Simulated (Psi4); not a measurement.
# KOH (SMILES [OH][K]): TPSS/def2-TZVPPD

Aim: the vertical electron affinity of KOH at TPSS/def2-TZVPPD, from 2 runs. 

The results are computed with Psi4 1.11.

13 further runs of the same task are left out: 11 that didn't finish, 2 set aside as unsound or not needed.

**1. Starting point**

The species is KOH (3 atoms), meant as a singlet with charge 0. SMILES: `[OH][K]`. The coordinates come from a PBE0-D4/def2-TZVP relaxation.

Bond lengths: O1–K2 2.210 Å, O1–H3 0.955 Å. Angles: K2–O1–H3 180.0°.

**2. Energy and gradient at TPSS/def2-TZVPPD**

job.inp

```
memory 1600 MB

molecule {
  0 1
  O     -0.368800     0.046800    -0.196900
  K      1.559600    -0.315600     0.819400
  H     -1.201800     0.204000    -0.635700
  symmetry c1
  no_reorient
  no_com
}

set puream true
set e_convergence 1e-09
set d_convergence 1e-08
set scf_type pk
set dft_radial_points 99
set dft_spherical_points 590

e, wfn = gradient("tpss/def2-TZVPPD", return_wfn=True)
oeprop(wfn, "MAYER_INDICES", "MULLIKEN_CHARGES", "LOWDIN_CHARGES")
```

On the command line:

```
$ psi4 -n 1 job.inp job.out
```

job.out:

```text
[...]
  Running in c1 symmetry.
[...]
  Nuclear repulsion =   44.012772891835013
[...]
  Multiplicity = 1
[...]
  Nalpha       = 14
  Nbeta        = 14
[...]
    Number of basis functions: 93
[...]
   @RKS iter   1:  -675.40704791018709   -9.91044e-02   1.12176e-02 DIIS/ADIIS
[...]
   @RKS iter  12:  -675.82773042091139   -1.25056e-12   1.59774e-09 DIIS
[...]
    Orbital Energies [Eh]
    ---------------------
    Doubly Occupied:
       1A   -129.159657     2A    -18.729053     3A    -12.924056
       4A    -10.282943     5A    -10.282943     6A    -10.282022
       7A     -1.273162     8A     -0.752986     9A     -0.667634
      10A     -0.667634    11A     -0.653451    12A     -0.269315
      13A     -0.129223    14A     -0.129223
[...]
  @RKS Final Energy:  -675.82773042091139
   => Energetics <=
    Nuclear Repulsion Energy =             44.0127728918350130
    One-Electron Energy =               -1018.3191768826618500
    Two-Electron Energy =                 341.0137145491645470
    DFT Exchange-Correlation Energy =     -42.5350409792491106
    Empirical Dispersion Energy =           0.0000000000000000
    VV10 Nonlocal Energy =                  0.0000000000000000
    Total Energy =                       -675.8277304209113936
[...]
 Multipole Moments:
 ------------------------------------------------------------------------------------
     Multipole            Electronic (a.u.)      Nuclear  (a.u.)        Total (a.u.)
 ------------------------------------------------------------------------------------
 L = 1.  Multiply by 2.5417464519 to convert [e a0] to [Debye]
 Dipole X            :        -45.6455719           48.1505996            2.5050277
 Dipole Y            :          9.7680348          -10.2385361           -0.4705013
 Dipole Z            :        -23.9221195           25.2423947            1.3202752
 Magnitude           :                                                    2.8704811
[...]
  -Total Gradient:
     Atom            X                  Y                   Z
    ------   -----------------  -----------------  -----------------
       1       -0.004988944955     0.000936594140    -0.002629562870
       2       -0.002630434892     0.000496435686    -0.001385625313
       3        0.007616552802    -0.001432491994     0.004013700355
[...]
  Mulliken Charges: (a.u.)
   Center  Symbol    Alpha    Beta     Spin     Total
       1     O     4.42173  4.42173  0.00000 -0.84347
       2     K     9.07763  9.07763  0.00000  0.84475
       3     H     0.50064  0.50064  0.00000 -0.00128
   Total alpha = 14.00000, Total beta = 14.00000, Total charge = -0.00000
  Lowdin Charges: (a.u.)
   Center  Symbol    Alpha    Beta     Spin     Total
       1     O     4.22172  4.22172  0.00000 -0.44344
       2     K     9.05993  9.05993  0.00000  0.88013
       3     H     0.71835  0.71835  0.00000 -0.43670
[...]
```

Run time: 31 s. Hardware: 1 thread of Intel Xeon Platinum 8259CL at 2.50GHz (Skylake/Cascade Lake), shared host; peak memory 0.87 GiB.

**3. The doublet anion at the same level**

calc.dat

```
memory 1.6 GB

molecule geom {
  -1 2
  O     -0.368800     0.046800    -0.196900
  K      1.559600    -0.315600     0.819400
  H     -1.201800     0.204000    -0.635700
  symmetry c1
}

set reference uks
set puream true
set e_convergence 1e-09
set d_convergence 1e-08
set scf_type pk
set dft_radial_points 99
set dft_spherical_points 590
set maxiter 100

e_tot = gradient('tpss/def2-TZVPPD')
```

On the command line:

```
$ psi4 -n 1 calc.dat calc.out
```

calc.out:

```text
[...]
  Running in c1 symmetry.
[...]
  Nuclear repulsion =   44.012772891835006
[...]
  Multiplicity = 2
[...]
  Nalpha       = 15
  Nbeta        = 14
[...]
    Number of basis functions: 93
[...]
   @UKS iter   1:  -675.32686071001979   -1.84822e-02   1.15860e-02 DIIS/ADIIS
[...]
   @UKS iter  14:  -675.83567335659632   -9.09495e-13   8.18064e-09 DIIS
[...]
   @S^2 Observed:                7.501231491E-01
[...]
    Orbital Energies [Eh]
    ---------------------
    Alpha Occupied:
       1A   -129.008979     2A    -18.622015     3A    -12.774427
       4A    -10.133295     5A    -10.133295     6A    -10.132137
       7A     -1.125622     8A     -0.643998     9A     -0.520426
      10A     -0.520426    11A     -0.509412    12A     -0.159570
      13A     -0.021682    14A     -0.021682    15A      0.041839
    Alpha Virtual:
      16A      0.069659    17A      0.069659    18A      0.081340
      19A      0.117405    20A      0.149901    21A      0.149901
      22A      0.155757    23A      0.163674    24A      0.182972
      25A      0.182972    26A      0.217302    27A      0.217302
[...]
  @UKS Final Energy:  -675.83567335659632
   => Energetics <=
    Nuclear Repulsion Energy =             44.0127728918350059
    One-Electron Energy =               -1022.0790137834467259
    Two-Electron Energy =                 344.8453238753564278
    DFT Exchange-Correlation Energy =     -42.6147563403410956
    Empirical Dispersion Energy =           0.0000000000000000
    VV10 Nonlocal Energy =                  0.0000000000000000
    Total Energy =                       -675.8356733565963168
[...]
 Multipole Moments:
 ------------------------------------------------------------------------------------
     Multipole            Electronic (a.u.)      Nuclear  (a.u.)        Total (a.u.)
 ------------------------------------------------------------------------------------
 L = 1.  Multiply by 2.5417464519 to convert [e a0] to [Debye]
 Dipole X            :          0.8879376           -2.9121378           -2.0242002
 Dipole Y            :         -0.1534670            0.5026513            0.3491844
 Dipole Z            :         -0.0000001           -0.0000000           -0.0000001
 Magnitude           :                                                    2.0540974
[...]
  -Total Gradient:
     Atom            X                  Y                   Z
    ------   -----------------  -----------------  -----------------
       1        0.004887091046    -0.000842035267     0.000000004142
       2       -0.015394528763     0.002655965793     0.000000000193
       3        0.010511830063    -0.001814671874    -0.000000004338
[...]
```

Wall time 55 s (1 thread of Intel Xeon Platinum 8259CL at 2.50GHz (Skylake/Cascade Lake), shared host); peak memory 0.87 GiB.

**4. Outcome**

At TPSS/def2-TZVPPD:

| quantity | value |
| --- | --- |
| singlet KOH: total energy | -675.82773 Eh |
| singlet KOH: dipole moment | 7.30 D |
| singlet KOH: HOMO energy | -3.52 eV |
| singlet KOH: LUMO energy | -1.24 eV |
| singlet KOH: HOMO–LUMO gap | 2.28 eV |
| singlet KOH: largest force on an atom | 0.449 eV/Å |
| doublet anion: total energy | -675.83567 Eh |
| doublet anion: HOMO energy (highest over α and β) | 1.14 eV |
| doublet anion: ⟨S²⟩ | 0.750 |
| doublet anion: largest force on an atom | 0.803 eV/Å |
| vertical electron affinity (to the doublet anion) | 0.216 eV |

**Reading.** At fixed nuclei the extra electron is bound by 0.22 eV (20.9 kJ/mol). The largest force (singlet KOH) is 0.45 eV/Å: the shape isn't a stationary point for this species at this level. The HOMO (doublet anion) lies at positive energy, 1.14 eV, as semi-local functionals often give for anions; only total energies tell whether the electron is bound.
